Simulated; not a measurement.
# AlFe (Pm-3m): energies of magnetic orders

The task here is to estimate one member of a computed series from the others.

Program: an electronic-structure code. Level of theory: DFT PBE, scalar-relativistic, plane waves, PAW. These are calculated values, not measurements.

**Starting point**

Symmetry: Pm-3m, No. 221, cubic system. Conventional cell: a = 2.874 Å, b = 2.874 Å, c = 2.874 Å, α = 90.00°, β = 90.00°, γ = 90.00°. Al (site symmetry m-3m) has 8 Fe at 2.49 Å as nearest neighbours. Fe (site symmetry m-3m) is surrounded by 8 Al at 2.49 Å.

As a file:

```cif
data_structure
_symmetry_space_group_name_H-M 'P 1'
_symmetry_Int_Tables_number 1
_cell_length_a 2.8742
_cell_length_b 2.8742
_cell_length_c 2.8742
_cell_angle_alpha 90.000
_cell_angle_beta 90.000
_cell_angle_gamma 90.000
_cell_volume 23.74
loop_
_atom_site_label
_atom_site_type_symbol
_atom_site_fract_x
_atom_site_fract_y
_atom_site_fract_z
_atom_site_occupancy
Al1 Al 0.00000 0.00000 0.00000 1
Fe1 Fe 0.50000 0.50000 0.50000 1
```

An earlier run at PBE left this cell at 11.872 Å³/atom and 0.00 GPa (16×16×16 mesh).

The first run:

The input, input.yaml:

```yaml
crystal:
  lattice:
    - [0.0, 2.8742440879, 2.8742440879]
    - [2.8742440879, 0.0, 2.8742440879]
    - [2.8742440879, 2.8742440879, 0.0]
  atoms:
    - { symbol: Al, position: [0.0, 0.0, 0.0] }
    - { symbol: Fe, position: [0.25, 0.25, 0.25], spin: 2.5 }
    - { symbol: Al, position: [0.5, 0.5, 0.5] }
    - { symbol: Fe, position: [0.75, 0.75, 0.75], spin: 2.5 }
basis:
  ecutwfc: 420
  ecutrho_ratio: 4
kpoints:
  mp_grid: { grid: [10, 10, 10] }
hamiltonian:
  xc: pbe
scf:
  occupations: { method: gaussian, width: 0.05 }
  lower_state_search: "off"
output:
  forces: true
  stress: true
  eigenvalues: true
  populations: true
magnetization:
  spin_polarized: true
```

Run with:

```
$ dft run input.yaml --threads 2 --pin off --max-ram 5120MiB --backend cpu --events-out ev --progress --plain --runs-dir out
```

Among the steps run: Ferromagnetic, larger cell; Antiferromagnetic, propagation vector (1/2, 1/2, 1/2); Antiferromagnetic, propagation vector (0, 1/2, 1/2); Antiferromagnetic, propagation vector (0, 0, 1/2); No spin polarisation.

One of the session's tables, all rows but one given; the rest of the session is left out.

| order | above the lowest (meV/atom) | largest moment (μB) | pressure (GPa) |
| --- | --- | --- | --- |
| ferromagnetic | ? | ? | ? |
| antiferromagnetic, propagation vector (1/2, 1/2, 1/2) | 17.9 | 0.00 | -1.0 |
| antiferromagnetic, propagation vector (0, 1/2, 1/2) | 15.6 | 0.67 | 0.1 |
| antiferromagnetic, propagation vector (0, 0, 1/2) | 8.8 | 0.62 | -0.2 |
| no spin polarisation | 18.2 | 0.00 | -1.0 |

**Question.** Estimate the row for ferromagnetic.

As computed: above the lowest (meV/atom): 0.0; largest moment (μB): 0.72; pressure (GPa): 0.0. In the column «above the lowest (meV/atom)» it is the lowest.

The first row is the run of the earlier session that started with parallel moments (-2509.3107 eV/atom). A larger cell is measured against the parallel state in that same cell where that was run, so that mesh errors cancel.

Caveats from the session: Where the order wasn't kept, moments died or turned during the run, so that row belongs to another state than the one started. Only these orders were tried, at zero temperature; the one found in experiment may not be among them. Warnings in the runs' records: seeded moment not kept.

Time and hardware: 8 of the runs behind this (PBE single point; inputs of 2 to 4 atoms) needed 3.2 to 34 s of wall time each (median 18 s), on 2 threads of AMD EPYC (Zen 3). The hosts were shared, so the times are rough. The program was a development build.
